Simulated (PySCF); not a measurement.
# C6H18Cl3CrN2 (Cr(NMe3)2Cl3): the cost of one run

Programs: PySCF 2.14.0, with routines of our own; each step states its level. All values are computed. Atoms count from 0.

## 1. The starting structure

30 atoms, charge 0, multiplicity 4; geometry from: GFN2-xTB.

## 2. Open-shell or spin-flip excitations: unrestricted TDA wB97X-D/def2-SVP Cr:def2-TZVP

Job settings and geometry (Å):

```
{"job": {"kind": "uabs", "xc": "wB97X-D", "basis": {"default": "def2-SVP", "Cr": "def2-TZVP"}, "nstates": 15, "tda": true, "pol": false}, "charge": 0, "multiplicity": 4}
Cr    -0.002480    -0.005160     0.000690
N      0.010900     0.049840     2.195310
C      0.689070     1.267790     2.647440
C     -1.369590     0.048010     2.687170
C      0.704970    -1.101820     2.782340
H      0.723590     1.310860     3.742700
H      0.163210     2.147640     2.277960
H      1.708460     1.276780     2.259600
H     -1.903890     0.917400     2.305000
H     -1.872930    -0.855920     2.341930
H     -1.392590     0.072250     3.783410
H      0.221400    -2.023540     2.462860
H      1.738670    -1.120350     2.440900
H      0.688080    -1.046250     3.876850
N     -0.030960    -0.019720    -2.195720
C      0.691030     1.155630    -2.690770
C      0.605690    -1.216280    -2.757330
C     -1.416550     0.023170    -2.670930
H      0.703830     1.171810    -3.787220
H      1.718070     1.127030    -2.324800
H      0.213100     2.066560    -2.331270
H      1.639960    -1.273480    -2.421660
H      0.082890    -2.106480    -2.411230
H      0.582950    -1.188180    -3.852660
H     -1.955790    -0.843280    -2.285880
H     -1.906220     0.929560    -2.316200
H     -1.453060     0.007840    -3.766950
Cl     2.186260    -0.525580    -0.019200
Cl    -1.090640     1.903700    -0.019750
Cl    -0.677420    -2.149820     0.047400
```

With the program's defaults for keys left out, this is: unrestricted TDA wB97X-D/def2-SVP Cr:def2-TZVP, vertical, gas phase, core orbitals frozen in the response.

Launch:

```
> OMP_NUM_THREADS=4 python excited_run.py task.json out
```

This one command runs all jobs of the session in turn.

Q: Estimate the wall time and peak memory of this first job on 4 threads of Arm Neoverse V2, shared host.

About 6.9 min, with a peak of 2.5 GiB.
